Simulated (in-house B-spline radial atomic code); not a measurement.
# Ra⁴⁸⁺: excited configurations in jj coupling

How much energy does it take to promote electrons of Ra⁴⁸⁺ to other shells? Each configuration is solved by itself and compared with the reference.

Method: Dirac-Hartree-Fock, average of configuration, Fermi nucleus, basis-set limit. Code: in-house B-spline radial atomic code version 1.

### Step 1. The atom as given

```
element       : radium (Z = 88)
charge        : +48
electrons     : 40
configuration : 1s2 2s2 2p6 3s2 3p6 3d10 4s2 4p6 4d-4
Hamiltonian   : Dirac-Coulomb
nucleus       : Fermi, rms radius 5.721 fm
```

In configurations, a minus sign after the shell means j = l − 1/2 and a plus sign j = l + 1/2; the count of electrons follows.

The run's settings:

```ini
Z = 88
electrons = 40.0
configuration = 1s2 2s2 2p6 3s2 3p6 3d10 4s2 4p6 4d-4
hamiltonian = dirac
method = hf
spin_polarised = False
nucleus = fermi
rms_radius = 5.7211
mass_number = 226
atomic_mass = 226.025408186
speed_of_light = 137.035999084
```

This reference run was done before. Its total energy is -23423.422003 hartree, and its levels are (the highest eight at most):

```
orbital  occupation  energy (eV)  <r> (bohr)
  3p1/2           2     -6870.79      0.1463
  3p3/2           4     -6140.56      0.1626
  3d3/2           4     -5625.05      0.1406
  3d5/2           6     -5465.52      0.1458
  4s1/2           2     -3274.12      0.3165
  4p1/2           2     -3133.14      0.3124
  4p3/2           4     -2880.49      0.3373
  4d3/2           4     -2665.27      0.3248
```

### Step 2. 1s2 2s2 2p6 3s2 3p6 3d10 4s2 4p-1 4p+4 4d-4 4d+1

Changes to the settings of step 1:

```diff
@@ -2,3 +2,3 @@
 electrons = 40.0
-configuration = 1s2 2s2 2p6 3s2 3p6 3d10 4s2 4p6 4d-4
+configuration = 1s2 2s2 2p6 3s2 3p6 3d10 4s2 4p-1 4p+4 4d-4 4d+1
 hamiltonian = dirac
```

The program writes no log. Results of the run, from its result record (rounded, main fields):

```text
status: converged
scf [iteration, energy, orbital gradient]:
  - [1, -23255.7045855, 12.4]
  - [2, -23400.6659789, 1.59]
  - [3, -23403.7695438, 0.677]
  - [4, -23404.3257386, 0.287]
  - [5, -23404.4436937, 0.0441]
  - [6, -23404.4466487, 0.000469]
  - [7, -23404.446649, 7.36e-06]
  - [8, -23404.446649, 8.25e-08]
energy [hartree]: {"total": -23404.446649, "kinetic": 28281.2170945, "nuclear": -56197.8359566, "coulomb": 4844.31715475, "exact_exchange": -332.144941664}
breit [hartree]: {"gaunt": 34.73515, "retardation": -3.613215, "frequency_dependence": -0.8114746}
qed [hartree]: {"self_energy": 28.02903, "uehling": -6.542007, "wichmann_kroll": 0.3303039}
recoil [hartree]: 0.03464214
total_with_corrections [hartree]: -23352.2842234
orbitals [hartree, bohr; first row names the columns]:
  - ["name", "occ", "eps", "<r>"]
  - ["1s1/2", 2.0, -3934.058, 0.014565]
  - ["2s1/2", 2.0, -800.47662, 0.060396]
  - ["2p1/2", 2.0, -773.08507, 0.049262]
  - ["2p3/2", 4.0, -659.69846, 0.058869]
  - ["3s1/2", 2.0, -264.77056, 0.15529]
  - ["3p1/2", 2.0, -252.50784, 0.14646]
  - ["3p3/2", 4.0, -225.80792, 0.16261]
  - ["3d3/2", 4.0, -206.80606, 0.14054]
  - ["3d5/2", 6.0, -201.03148, 0.14575]
  - ["4s1/2", 2.0, -120.22753, 0.31655]
  - ["4p1/2", 1.0, -115.30981, 0.31205]
  - ["4p3/2", 4.0, -105.99345, 0.3371]
  - ["4d3/2", 4.0, -97.784844, 0.32487]
  - ["4d5/2", 1.0, -96.161491, 0.33155]
sum_r [bohr^k]: {"-1": 638.7149, "1": 7.099112, "2": 1.960532}
energy_minus_base [hartree]: 18.9753538
energy_minus_base_with_corrections [hartree]: 18.8145133
```

Run time: 0.71 s. Hardware: 1 thread, shared host.

energy_minus_base is the energy less that of the reference run.

### Step 3. Configuration 1s2 2s2 2p6 3s2 3p6 3d-3 3d+6 4s2 4p6 4d-1 4d+3 6s1

Changes to the settings of step 2:

```diff
@@ -2,3 +2,3 @@
 electrons = 40.0
-configuration = 1s2 2s2 2p6 3s2 3p6 3d10 4s2 4p-1 4p+4 4d-4 4d+1
+configuration = 1s2 2s2 2p6 3s2 3p6 3d-3 3d+6 4s2 4p6 4d-1 4d+3 6s1
 hamiltonian = dirac
```

From the record:

```text
status: converged
scf [iteration, energy, orbital gradient]:
  - [1, -23103.8740992, 12.1]
  - [2, -23252.6074702, 1.55]
  - [3, -23255.4959984, 0.664]
  - [4, -23256.022365, 0.283]
  - [5, -23256.1363183, 0.0423]
  - [6, -23256.1389487, 0.000322]
  - [7, -23256.1389488, 7.37e-06]
  - [8, -23256.1389488, 9.01e-08]
energy [hartree]: {"total": -23256.1389488, "kinetic": 28150.8293015, "nuclear": -55775.2571291, "coulomb": 4689.81662369, "exact_exchange": -321.527744895}
breit [hartree]: {"gaunt": 34.50189, "retardation": -3.595699, "frequency_dependence": -0.8136423}
qed [hartree]: {"self_energy": 28.11067, "uehling": -6.557568, "wichmann_kroll": 0.3311179}
recoil [hartree]: 0.03460519
total_with_corrections [hartree]: -23204.1275718
orbitals [hartree, bohr; first row names the columns]:
  - ["name", "occ", "eps", "<r>"]
  - ["1s1/2", 2.0, -3939.2906, 0.014566]
  - ["2s1/2", 2.0, -805.89092, 0.060367]
  - ["2p1/2", 2.0, -778.29212, 0.049209]
  - ["2p3/2", 4.0, -665.26124, 0.058835]
  - ["3s1/2", 2.0, -268.5425, 0.15472]
  - ["3p1/2", 2.0, -256.15769, 0.14567]
  - ["3p3/2", 4.0, -229.52104, 0.16187]
  - ["3d3/2", 3.0, -210.71621, 0.13987]
  - ["3d5/2", 6.0, -205.26697, 0.14475]
  - ["4s1/2", 2.0, -122.37897, 0.31395]
  - ["4p1/2", 2.0, -116.54568, 0.30974]
  - ["4p3/2", 4.0, -108.0684, 0.33386]
  - ["4d3/2", 1.0, -99.812194, 0.32116]
  - ["4d5/2", 3.0, -98.127791, 0.32763]
  - ["6s1/2", 1.0, -44.304353, 0.83365]
sum_r [bohr^k]: {"-1": 633.9131, "1": 7.740521, "2": 2.678739}
energy_minus_base [hartree]: 167.283054
energy_minus_base_with_corrections [hartree]: 166.971165
```

Run time: 0.87 s. Hardware: 1 thread, shared host.

Radial density 4πr²n(r) and radial functions P(r) = rR(r):

```
r (bohr)      4πr²n   3d5/2    4d5/2    6s1/2
 0.00139      28.14  0.0001   0.0001   0.1611
 0.00208      46.32  0.0004   0.0003   0.2032
 0.00311      71.66  0.0013   0.0008   0.2452
 0.00465      101.4  0.0040   0.0026   0.2755
 0.00696      126.4  0.0121   0.0079   0.2718
  0.0104      133.2  0.0356   0.0233   0.2019
  0.0156      121.6  0.1010   0.0660   0.0338
  0.0233      122.4  0.2647   0.1718  -0.2137
  0.0348      155.7  0.6284   0.4020  -0.4100
  0.0521      160.2  1.2978   0.8010  -0.2944
  0.0779      125.4  2.1746   1.2203   0.2368
   0.117      146.9  2.7151   1.1030   0.5725
   0.174      98.64  2.2279  -0.1193  -0.1441
   0.261      56.65  0.9922  -1.7355  -0.7236
   0.390      38.36  0.1874  -1.7538   0.6336
   0.583      3.299  0.0104  -0.5709   0.3257
   0.872      2.086  0.0001  -0.0445  -1.4394
    1.30     0.2359  0.0000  -0.0005  -0.4856
    1.95  0.0001864  0.0000   0.0000  -0.0136
    2.92  8.288e-11  0.0000   0.0000   0.0000
```

Clear maxima of the radial density (full grid of the record): 0.010, 0.043, 0.12, 0.87 bohr.

### Step 4. 1s2 2s2 2p6 3s2 3p6 3d10 4s2 4p6 4d-1 4d+2 7f+1

Changes to the settings of step 3:

```diff
@@ -2,3 +2,3 @@
 electrons = 40.0
-configuration = 1s2 2s2 2p6 3s2 3p6 3d-3 3d+6 4s2 4p6 4d-1 4d+3 6s1
+configuration = 1s2 2s2 2p6 3s2 3p6 3d10 4s2 4p6 4d-1 4d+2 7f+1
 hamiltonian = dirac
```

From the record:

```text
status: converged
scf [iteration, energy, orbital gradient]:
  - [1, -23195.1178568, 11.8]
  - [2, -23344.3010222, 1.64]
  - [3, -23347.4268128, 0.698]
  - [4, -23347.9916047, 0.296]
  - [5, -23348.1119397, 0.0461]
  - [6, -23348.1149428, 0.000327]
  - [7, -23348.1149429, 8.67e-06]
  - [8, -23348.1149429, 1.23e-07]
energy [hartree]: {"total": -23348.1149429, "kinetic": 28242.2625937, "nuclear": -56020.9033744, "coulomb": 4759.4554606, "exact_exchange": -328.929622826}
breit [hartree]: {"gaunt": 34.72987, "retardation": -3.612162, "frequency_dependence": -0.8108748}
qed [hartree]: {"self_energy": 28.05949, "uehling": -6.547963, "wichmann_kroll": 0.3306504}
recoil [hartree]: 0.03456262
total_with_corrections [hartree]: -23295.9313685
orbitals [hartree, bohr; first row names the columns]:
  - ["name", "occ", "eps", "<r>"]
  - ["1s1/2", 2.0, -3936.3034, 0.014566]
  - ["2s1/2", 2.0, -802.9784, 0.060391]
  - ["2p1/2", 2.0, -775.51205, 0.049242]
  - ["2p3/2", 4.0, -662.26852, 0.058863]
  - ["3s1/2", 2.0, -266.94217, 0.15517]
  - ["3p1/2", 2.0, -254.76498, 0.14611]
  - ["3p3/2", 4.0, -227.96095, 0.16246]
  - ["3d3/2", 4.0, -208.82103, 0.14063]
  - ["3d5/2", 6.0, -203.31734, 0.14552]
  - ["4s1/2", 2.0, -121.98245, 0.31541]
  - ["4p1/2", 2.0, -116.21374, 0.31125]
  - ["4p3/2", 4.0, -107.68319, 0.33557]
  - ["4d3/2", 1.0, -99.568065, 0.32283]
  - ["4d5/2", 2.0, -97.807772, 0.32973]
  - ["7f7/2", 1.0, -26.172259, 1.2818]
sum_r [bohr^k]: {"-1": 636.7044, "1": 8.031643, "2": 3.679175}
energy_minus_base [hartree]: 75.3070598
energy_minus_base_with_corrections [hartree]: 75.1673682
```

Run time: 0.98 s. Hardware: 1 thread, shared host.

### Step 5. Run with 1s2 2s2 2p6 3s2 3p6 3d-3 3d+6 4s2 4p6 4d+4 5g-1

Changes to the settings of step 4:

```diff
@@ -2,3 +2,3 @@
 electrons = 40.0
-configuration = 1s2 2s2 2p6 3s2 3p6 3d10 4s2 4p6 4d-1 4d+2 7f+1
+configuration = 1s2 2s2 2p6 3s2 3p6 3d-3 3d+6 4s2 4p6 4d+4 5g-1
 hamiltonian = dirac
```

From the record:

```text
status: converged
scf [iteration, energy, orbital gradient]:
  - [1, -23106.9939792, 12.0]
  - [2, -23256.3947365, 1.55]
  - [3, -23259.1376474, 0.669]
  - [4, -23259.63996, 0.286]
  - [5, -23259.7499976, 0.0416]
  - [6, -23259.7523828, 0.000296]
  - [7, -23259.7523829, 8.76e-06]
  - [8, -23259.7523829, 9.62e-08]
energy [hartree]: {"total": -23259.7523829, "kinetic": 28143.9834863, "nuclear": -55791.83024, "coulomb": 4711.29806047, "exact_exchange": -323.203689698}
breit [hartree]: {"gaunt": 34.4459, "retardation": -3.591189, "frequency_dependence": -0.8154167}
qed [hartree]: {"self_energy": 28.086, "uehling": -6.550973, "wichmann_kroll": 0.3308015}
recoil [hartree]: 0.03464392
total_with_corrections [hartree]: -23207.8126207
orbitals [hartree, bohr; first row names the columns]:
  - ["name", "occ", "eps", "<r>"]
  - ["1s1/2", 2.0, -3938.9828, 0.014566]
  - ["2s1/2", 2.0, -805.46468, 0.060364]
  - ["2p1/2", 2.0, -777.8316, 0.049202]
  - ["2p3/2", 4.0, -664.89004, 0.058832]
  - ["3s1/2", 2.0, -267.99063, 0.1547]
  - ["3p1/2", 2.0, -255.60645, 0.14563]
  - ["3p3/2", 4.0, -228.98816, 0.16185]
  - ["3d3/2", 3.0, -210.10719, 0.13993]
  - ["3d5/2", 6.0, -204.79397, 0.14469]
  - ["4s1/2", 2.0, -121.78171, 0.31416]
  - ["4p1/2", 2.0, -115.75718, 0.30997]
  - ["4p3/2", 4.0, -107.59572, 0.33399]
  - ["4d5/2", 4.0, -97.570553, 0.32786]
  - ["5g7/2", 1.0, -49.564659, 0.52677]
sum_r [bohr^k]: {"-1": 634.1013, "1": 7.442012, "2": 2.215322}
energy_minus_base [hartree]: 163.66962
energy_minus_base_with_corrections [hartree]: 163.286116
```

Wall time 0.85 s (1 thread, shared host).

### Step 6. Configuration 1s2 2s2 2p6 3s2 3p6 3d10 4s2 4p6 4d+3 6d-1

Changes to the settings of step 5:

```diff
@@ -2,3 +2,3 @@
 electrons = 40.0
-configuration = 1s2 2s2 2p6 3s2 3p6 3d-3 3d+6 4s2 4p6 4d+4 5g-1
+configuration = 1s2 2s2 2p6 3s2 3p6 3d10 4s2 4p6 4d+3 6d-1
 hamiltonian = dirac
```

From the record:

```text
status: converged
scf [iteration, energy, orbital gradient]:
  - [1, -23206.7322482, 11.8]
  - [2, -23355.413238, 1.64]
  - [3, -23358.3646793, 0.701]
  - [4, -23358.9014966, 0.298]
  - [5, -23359.0171602, 0.0447]
  - [6, -23359.0199051, 0.000323]
  - [7, -23359.0199052, 7.97e-06]
  - [8, -23359.0199052, 1.09e-07]
energy [hartree]: {"total": -23359.0199053, "kinetic": 28250.587337, "nuclear": -56053.0926778, "coulomb": 4773.58781427, "exact_exchange": -330.102378679}
breit [hartree]: {"gaunt": 34.72386, "retardation": -3.614815, "frequency_dependence": -0.8120281}
qed [hartree]: {"self_energy": 28.06303, "uehling": -6.547889, "wichmann_kroll": 0.3306466}
recoil [hartree]: 0.03456368
total_with_corrections [hartree]: -23306.8425396
orbitals [hartree, bohr; first row names the columns]:
  - ["name", "occ", "eps", "<r>"]
  - ["1s1/2", 2.0, -3935.9356, 0.014566]
  - ["2s1/2", 2.0, -802.61685, 0.060392]
  - ["2p1/2", 2.0, -775.09027, 0.04924]
  - ["2p3/2", 4.0, -661.9433, 0.058865]
  - ["3s1/2", 2.0, -266.6152, 0.15518]
  - ["3p1/2", 2.0, -254.41814, 0.14611]
  - ["3p3/2", 4.0, -227.64436, 0.16249]
  - ["3d3/2", 4.0, -208.41448, 0.14066]
  - ["3d5/2", 6.0, -203.03339, 0.14552]
  - ["4s1/2", 2.0, -121.67416, 0.31545]
  - ["4p1/2", 2.0, -115.68994, 0.31134]
  - ["4p3/2", 4.0, -107.47661, 0.33555]
  - ["4d5/2", 3.0, -97.51351, 0.32978]
  - ["6d3/2", 1.0, -38.798215, 0.8906]
sum_r [bohr^k]: {"-1": 637.0702, "1": 7.647899, "2": 2.720248}
energy_minus_base [hartree]: 64.4020975
energy_minus_base_with_corrections [hartree]: 64.2561971
```

Run time: 0.79 s. Hardware: 1 thread, shared host.

### Step 7. 1s2 2s2 2p6 3s2 3p6 3d10 4s2 4p6 4d-2 4d+2

Changes to the settings of step 6:

```diff
@@ -2,3 +2,3 @@
 electrons = 40.0
-configuration = 1s2 2s2 2p6 3s2 3p6 3d10 4s2 4p6 4d+3 6d-1
+configuration = 1s2 2s2 2p6 3s2 3p6 3d10 4s2 4p6 4d-2 4d+2
 hamiltonian = dirac
```

From the record:

```text
status: converged
scf [iteration, energy, orbital gradient]:
  - [1, -23270.2515735, 11.7]
  - [2, -23415.9428623, 1.63]
  - [3, -23419.1455327, 0.692]
  - [4, -23419.7181375, 0.292]
  - [5, -23419.838615, 0.0469]
  - [6, -23419.8417627, 0.000364]
  - [7, -23419.8417628, 8.76e-06]
  - [8, -23419.8417628, 1.13e-07]
energy [hartree]: {"total": -23419.8417628, "kinetic": 28316.7335451, "nuclear": -56249.7447683, "coulomb": 4845.14933045, "exact_exchange": -331.979870129}
breit [hartree]: {"gaunt": 34.8245, "retardation": -3.625265, "frequency_dependence": -0.8097085}
qed [hartree]: {"self_energy": 28.05229, "uehling": -6.546719, "wichmann_kroll": 0.330588}
recoil [hartree]: 0.03457059
total_with_corrections [hartree]: -23367.5815062
orbitals [hartree, bohr; first row names the columns]:
  - ["name", "occ", "eps", "<r>"]
  - ["1s1/2", 2.0, -3933.6718, 0.014566]
  - ["2s1/2", 2.0, -800.43323, 0.0604]
  - ["2p1/2", 2.0, -772.97828, 0.049252]
  - ["2p3/2", 4.0, -659.69969, 0.058874]
  - ["3s1/2", 2.0, -264.74986, 0.1553]
  - ["3p1/2", 2.0, -252.55999, 0.14625]
  - ["3p3/2", 4.0, -225.786, 0.16264]
  - ["3d3/2", 4.0, -206.64997, 0.14079]
  - ["3d5/2", 6.0, -201.06903, 0.14572]
  - ["4s1/2", 2.0, -120.37514, 0.31647]
  - ["4p1/2", 2.0, -114.7571, 0.31239]
  - ["4p3/2", 4.0, -106.10806, 0.33701]
  - ["4d3/2", 2.0, -97.94246, 0.32455]
  - ["4d5/2", 2.0, -96.173714, 0.33155]
sum_r [bohr^k]: {"-1": 639.3048, "1": 7.09297, "2": 1.955036}
energy_minus_base [hartree]: 3.58023991
energy_minus_base_with_corrections [hartree]: 3.51723043
```

It took 0.75 s on 1 thread, shared host.

### Step 8. 1s2 2s2 2p6 3s2 3p6 3d10 4s2 4p6 4d-3 4d+1

Changes to the settings of step 7:

```diff
@@ -2,3 +2,3 @@
 electrons = 40.0
-configuration = 1s2 2s2 2p6 3s2 3p6 3d10 4s2 4p6 4d-2 4d+2
+configuration = 1s2 2s2 2p6 3s2 3p6 3d10 4s2 4p6 4d-3 4d+1
 hamiltonian = dirac
```

From the record:

```text
status: converged
scf [iteration, energy, orbital gradient]:
  - [1, -23272.2217363, 11.7]
  - [2, -23417.8317754, 1.64]
  - [3, -23420.9312115, 0.695]
  - [4, -23421.4883051, 0.293]
  - [5, -23421.6066157, 0.0476]
  - [6, -23421.6095802, 0.000418]
  - [7, -23421.6095804, 8.35e-06]
  - [8, -23421.6095804, 1.25e-07]
energy [hartree]: {"total": -23421.6095804, "kinetic": 28322.061428, "nuclear": -56258.8827697, "coulomb": 4848.56194848, "exact_exchange": -333.350187162}
breit [hartree]: {"gaunt": 34.85713, "retardation": -3.625352, "frequency_dependence": -0.8083734}
qed [hartree]: {"self_energy": 28.04791, "uehling": -6.546638, "wichmann_kroll": 0.3305841}
recoil [hartree]: 0.03457293
total_with_corrections [hartree]: -23369.3197447
orbitals [hartree, bohr; first row names the columns]:
  - ["name", "occ", "eps", "<r>"]
  - ["1s1/2", 2.0, -3933.5666, 0.014566]
  - ["2s1/2", 2.0, -800.35136, 0.060401]
  - ["2p1/2", 2.0, -772.9565, 0.049256]
  - ["2p3/2", 4.0, -659.57606, 0.058874]
  - ["3s1/2", 2.0, -264.69868, 0.1553]
  - ["3p1/2", 2.0, -252.5286, 0.14627]
  - ["3p3/2", 4.0, -225.72388, 0.16263]
  - ["3d3/2", 4.0, -206.68335, 0.14077]
  - ["3d5/2", 6.0, -200.96184, 0.14575]
  - ["4s1/2", 2.0, -120.34848, 0.3165]
  - ["4p1/2", 2.0, -114.94904, 0.31237]
  - ["4p3/2", 4.0, -105.98209, 0.33713]
  - ["4d3/2", 3.0, -97.945053, 0.3246]
  - ["4d5/2", 1.0, -96.131554, 0.33163]
sum_r [bohr^k]: {"-1": 639.4087, "1": 7.086855, "2": 1.950566}
energy_minus_base [hartree]: 1.81242235
energy_minus_base_with_corrections [hartree]: 1.77899195
```

It took 0.7 s on 1 thread, shared host.

### Step 9. The excitation energies

| net move | configuration | energy above the reference (eV) | with Breit, QED, recoil (eV) | largest <r> (bohr) |
| --- | --- | --- | --- | --- |
| 4d3/2 → 4d5/2 | 1s2 2s2 2p6 3s2 3p6 3d10 4s2 4p6 4d-3 4d+1 | 49.319 | 48.409 | 0.337 |
| 2×4d3/2 → 2×4d5/2 | 1s2 2s2 2p6 3s2 3p6 3d10 4s2 4p6 4d-2 4d+2 | 97.423 | 95.709 | 0.337 |
| 4p1/2 → 4d5/2 | 1s2 2s2 2p6 3s2 3p6 3d10 4s2 4p-1 4p+4 4d-4 4d+1 | 516.35 | 511.97 | 0.337 |
| 4×4d3/2 → 3×4d5/2, 6d3/2 | 1s2 2s2 2p6 3s2 3p6 3d10 4s2 4p6 4d+3 6d-1 | 1752.47 | 1748.50 | 0.891 |
| 3×4d3/2 → 2×4d5/2, 7f7/2 | 1s2 2s2 2p6 3s2 3p6 3d10 4s2 4p6 4d-1 4d+2 7f+1 | 2049.21 | 2045.41 | 1.28 |
| 3d3/2, 4×4d3/2 → 4×4d5/2, 5g7/2 | 1s2 2s2 2p6 3s2 3p6 3d-3 3d+6 4s2 4p6 4d+4 5g-1 | 4453.68 | 4443.24 | 0.527 |
| 3d3/2, 3×4d3/2 → 3×4d5/2, 6s | 1s2 2s2 2p6 3s2 3p6 3d-3 3d+6 4s2 4p6 4d-1 4d+3 6s1 | 4552.00 | 4543.52 | 0.834 |

**Reading.** The energies run from 49.319 eV (4d3/2 → 4d5/2) to 4552.00 eV (3d3/2, 3×4d3/2 → 3×4d5/2, 6s). 2 of them lie more than 2 % above the ionisation threshold that Koopmans' theorem gives (2665.27 eV), where such states can decay by emitting an electron. Two partly filled shells share a symmetry and can mix in the average, which may lower the energy, for: 3d3/2, 3×4d3/2 → 3×4d5/2, 6s. These are averages over configurations, without correlation, not spectroscopic levels.
